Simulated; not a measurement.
# ThGe: restoring forces

Aim: deform ThGe (atom 2 (Ge) moved by (0.000, 0.000, 0.120) Å) and compute stress, forces and field gradients with LAPW, PAW and all-electron datasets made for the crystal.

Computed with an electronic-structure code (DFT PBE, scalar-relativistic, unless a step's input says otherwise).

**1. The structure to begin with**

Symmetry: Fm-3m, No. 225, cubic system. Conventional cell: a = 6.046 Å, b = 6.046 Å, c = 6.046 Å, α = 90.00°, β = 90.00°, γ = 90.00°. Th (site symmetry m-3m) has 6 Ge at 3.02 Å as nearest neighbours. Ge (site symmetry m-3m) is surrounded by 6 Th at 3.02 Å.

As a file:

```cif
data_structure
_symmetry_space_group_name_H-M 'P 1'
_symmetry_Int_Tables_number 1
_cell_length_a 4.2752
_cell_length_b 4.2752
_cell_length_c 4.2752
_cell_angle_alpha 60.000
_cell_angle_beta 60.000
_cell_angle_gamma 60.000
_cell_volume 55.25
loop_
_atom_site_label
_atom_site_type_symbol
_atom_site_fract_x
_atom_site_fract_y
_atom_site_fract_z
_atom_site_occupancy
Th1 Th 0.50000 0.50000 0.50000 1
Ge1 Ge 0.00000 0.00000 0.00000 1
```

Atoms are numbered in the order of the input: Th1, Ge2.

**2. The deformed structure**

Space group Fm-3m before, I4mm after.

**3. Full-potential LAPW**

input.yaml

```yaml
crystal:
  lattice:
    - [0.0, 3.023, 3.023]
    - [3.023, 0.0, 3.023]
    - [3.023, 3.023, 0.0]
  atoms:
    - { symbol: Th, position: [0.5, 0.5, 0.5] }
    - { symbol: Ge, position: [0.0198478333, 0.0198478333, -0.0198478333] }
kpoints:
  mp_grid: { grid: [10, 10, 10] }
scf:
  occupations: { method: fermi_dirac, width: 0.08 }
hamiltonian:
  xc: pbe
  pseudopotentials: { kind: all_electron, lapw: { basis_error: 0.001 } }
output:
  forces: true
  stress: true
  eigenvalues: true
```

Output, shortened:

```text
LAPW: plane waves up to 7.420 Å⁻¹, error target 1.0e-3 eV per atom; small_component_spin mean_spin; Ge in spheres of 1.435 Å, 22 of its electrons in bands, Dirac shells []; Th in spheres of 1.468 Å, 30 of its electrons in bands, Dirac shells []
[...]
Pseudopotentials: kind: all_electron
Pseudopotential: Th, LAPW, valence charge 30, Koelling and Harmon's equation, gaussian nucleus
Pseudopotential: Ge, LAPW, valence charge 22, Koelling and Harmon's equation, gaussian nucleus
Functional definition: PBE
[...]
Crystal: 2 atoms, lattice volume = 55.252 Å³
Basis set: ecut = 209.74566683399578 eV, 339 PW (Γ), exchange–correlation at level 2
Bands: 32, of which v1, the nominal top of the filled ones, is band 26 counted from 1 (25 counted from 0)
Symmetry: 8 space group operations
Space group: I4mm (ITA 107), of the structure as read, at distance tolerance 3.8e-5 Å
k-points: 102 of 1000 (time reversal used)
[...]
SCF iter   1: F=—  HF=-776420.735180 eV  |F-HF|=—  |Δ(HF+E_count)|=         —  Δρ=2.38e-2  dr2=6.57e-1  ethr=1.26e-3  ⟨swp⟩=2.0  Hψ=21284  notcnv=0
[...]
the basis was enlarged: its passes take 213.0 KiB over the memory plan, 1 of 1 planned eigensolver slots
[...]
SCF iter  10: F=-776420.611216 eV  HF=-776420.611216 eV  |F-HF|=1.62e-8  |Δ(HF+E_count)|=   1.57e-8  Δρ=6.40e-6  dr2=4.58e-8  ethr=4.20e-10  ⟨swp⟩=2.9  Hψ=9956  notcnv=0
[...]
SCF converged after 10 iterations
Free energy (F): -776420.611216 eV
[...]
E sigma→0 (E₀):  -776420.603357 eV
Entropy (-TS):   -0.015719 eV (-7.860 meV/atom)
Fermi energy:    15.851906 eV
[...]
--- Forces (eV/Å), atoms counted from 1 ---
  atom   1  Th     0.00000000     0.00000000     0.62980239
  atom   2  Ge    -0.00000000     0.00000000    -0.62983380
[...]
--- Stress (GPa, compression-positive) ---
        1.574489       0.000000       0.000000
        0.000000       1.574489       0.000000
        0.000000       0.000000       3.148005
  P = ⅓ Tr σ = 2.0990 GPa (20.990 kbar)
--- Band table (eV; the first three rows and the last of 102) ---
[...]
```

Run time: 42 s. Hardware: 1 thread, shared host.

Read from it: pressure 2.10 GPa; no gap; largest force 0.630 eV/Å.

**4. PAW with frozen cores**

input.yaml: that of step 3 with these lines changed.

```diff
@@ -14,3 +14,3 @@
   xc: pbe
-  pseudopotentials: { kind: all_electron, lapw: { basis_error: 0.001 } }
+  pseudopotentials: { kind: paw }
 output:
@@ -19 +19,2 @@
   eigenvalues: true
+  efg: { contact_densities: true }
```

Output, shortened:

```text
Th: output.efg is read without spin–orbit coupling, which moves field gradients at and beside such atoms by some per cent and up to a factor of two; PAW files take it under magnetization.noncollinear and magnetization.spin_orbit
[...]
Pseudopotentials: kind: paw
Pseudopotential: Th, paw, valence charge 12, recommended cutoff 420 eV (normal)
Pseudopotential: Ge, paw, valence charge 14, recommended cutoff 420 eV (normal)
[... 1 set-up line as earlier in the session ...]
[...]
Crystal: 2 atoms, lattice volume = 55.252 Å³
Basis set: ecut = 420 eV, 1067 PW (Γ), exchange–correlation on 60×60×60 points (8 copies of the dense FFT grid, shifted against one another)
Bands: 17, of which v1, the nominal top of the filled ones, is band 13 counted from 1 (12 counted from 0)
[... 2 set-up lines as earlier in the session ...]
[...]
  atom   1  Th     0.00000000     0.00000000     0.62870931
  atom   2  Ge     0.00000000     0.00000000    -0.62869748
[...]
--- Stress (GPa, compression-positive) ---
        1.518220       0.000000       0.000000
        0.000000       1.518220       0.000000
        0.000000       0.000000       3.090563
  P = ⅓ Tr σ = 2.0423 GPa (20.423 kbar)
--- PAW observables at the nuclei: V_zz in 10²¹ V/m², potentials from the cell's mean, atoms counted from 1 ---
  atom   1  Th V_zz =    -1.055833   η = 0.0000   by run symmetry: allowed
            electrostatic potential = -20417.063750 V   contact ρ = 31074731.261345 e/Å³
  atom   2  Ge V_zz =    -0.364341   η = 0.0000   by run symmetry: allowed
            electrostatic potential = -4328.884872 V   contact ρ = 210257.658284 e/Å³
--- Band table (eV; the first three rows and the last of 102) ---
  k-point 0: bands = ["-27.3013", "-11.1273", "-11.1231", "-11.0953", "-11.0953", "-11.0937", "-4.9902", "-4.9801", "-4.9801", "3.2717", "12.1871", "12.1871", "12.2179", "13.0731", "13.1282", "13.1282", "13.7172"]
[...]
```

It took 10 s on 1 thread, shared host.

This run gives: pressure 2.04 GPa; no gap; largest force 0.629 eV/Å; Vzz Th1 -1.06 (η = 0.00), Ge2 -0.36 (η = 0.00) (10²¹ V/m²).

**5. All-electron PAW on datasets made for the crystal**

input.yaml: that of step 4 with these lines changed.

```diff
@@ -14,3 +14,3 @@
   xc: pbe
-  pseudopotentials: { kind: paw }
+  pseudopotentials: { kind: all_electron, datasets: crystal }
 output:
```

Output, shortened:

```text
[...]
Th: output.efg is read without spin–orbit coupling, which moves field gradients at and beside such atoms by some per cent and up to a factor of two; PAW files take it under magnetization.noncollinear and magnetization.spin_orbit
[...]
[... 1 set-up line as earlier in the session ...]
Pseudopotential: Th, paw, valence charge 12, recommended cutoff 280 eV (normal), Koelling and Harmon's equation, gaussian nucleus
Pseudopotential: Ge, paw, valence charge 14, recommended cutoff 280 eV (normal), Koelling and Harmon's equation, gaussian nucleus
[... 1 set-up line as earlier in the session ...]
[...]
Crystal: 2 atoms, lattice volume = 55.252 Å³
Basis set: ecut = 280 eV, 609 PW (Γ), exchange–correlation on 48×48×48 points (8 copies of the dense FFT grid, shifted against one another)
Bands: 17, of which v1, the nominal top of the filled ones, is band 13 counted from 1 (12 counted from 0)
[... 1 set-up line as earlier in the session ...]
[...]
--- Forces (eV/Å), atoms counted from 1 ---
  atom   1  Th    -0.00000000     0.00000000     0.62973051
  atom   2  Ge     0.00000000     0.00000000    -0.62969172
[...]
--- Stress (GPa, compression-positive) ---
        1.571202       0.000000       0.000000
        0.000000       1.571202       0.000000
        0.000000       0.000000       3.144503
  P = ⅓ Tr σ = 2.0956 GPa (20.956 kbar)
--- PAW observables at the nuclei: V_zz in 10²¹ V/m², potentials from the cell's mean, atoms counted from 1 ---
  atom   1  Th V_zz =    -1.049998   η = 0.0000   by run symmetry: allowed
            electrostatic potential = -20417.296441 V   contact ρ = 31047193.350409 e/Å³
  atom   2  Ge V_zz =    -0.364037   η = 0.0000   by run symmetry: allowed
            electrostatic potential = -4328.851935 V   contact ρ = 210327.716484 e/Å³
--- Band table (eV; the first three rows and the last of 102) ---
  k-point 0: bands = ["-23.5787", "-7.4237", "-7.4197", "-7.3920", "-7.3920", "-7.3905", "-1.2745", "-1.2644", "-1.2644", "6.9821", "15.9014", "15.9014", "15.9327", "16.7829", "16.8390"]
[...]
```

Run time: 35 s. Hardware: 1 thread, shared host.

In short: pressure 2.10 GPa; no gap; largest force 0.630 eV/Å; Vzz Th1 -1.05 (η = 0.00), Ge2 -0.36 (η = 0.00) (10²¹ V/m²).

**6. Stress and forces compared**

Stress (GPa, compression positive):

| method | xx | yy | zz | yz | xz | xy |
| --- | --- | --- | --- | --- | --- | --- |
| LAPW | 1.57 | 1.57 | 3.15 | 0.00 | 0.00 | 0.00 |
| PAW | 1.52 | 1.52 | 3.09 | 0.00 | 0.00 | 0.00 |
| crystal datasets | 1.57 | 1.57 | 3.14 | 0.00 | 0.00 | 0.00 |

Forces (eV/Å):

| atom | LAPW x | LAPW y | LAPW z | PAW x | PAW y | PAW z | crystal datasets x | crystal datasets y | crystal datasets z |
| --- | --- | --- | --- | --- | --- | --- | --- | --- | --- |
| Th1 | 0.000 | 0.000 | 0.630 | 0.000 | 0.000 | 0.629 | 0.000 | 0.000 | 0.630 |
| Ge2 | 0.000 | 0.000 | -0.630 | 0.000 | 0.000 | -0.629 | 0.000 | 0.000 | -0.630 |

| method | pressure (GPa) | largest force (eV/Å) | Vzz Th1 (10²¹ V/m²) | Vzz Ge2 (10²¹ V/m²) | SCF cycles, all passes | time |
| --- | --- | --- | --- | --- | --- | --- |
| LAPW | 2.10 | 0.630 | – | – | 10 | 42 s |
| PAW | 2.04 | 0.629 | -1.06 | -0.36 | 6 | 10 s |
| crystal datasets | 2.10 | 0.630 | -1.05 | -0.36 | 11 | 35 s |

**7. Results**

| quantity | value |
| --- | --- |
| pressure | LAPW 2.10, PAW 2.04, crystal datasets 2.10 GPa |
| largest shear or deviatoric stress (LAPW) | 1.05 GPa |
| force on Ge2 along the move | -0.630 eV/Å |

In words: Ge2 feels a force against its move, a stiffness of 5.25 eV/Å² with all periodic images moving together. No run of the undeformed cell stands beside it, so the pressure holds what the given cell had before the change. PAW: stress within 0.06 GPa of LAPW, forces within 1 meV/Å. Crystal datasets: stress within 0.01 GPa of LAPW, forces within 1 meV/Å. Spin-orbit coupling is left out, though the cell holds Th; in elements this heavy it can shift bands and gaps by tenths of an eV.
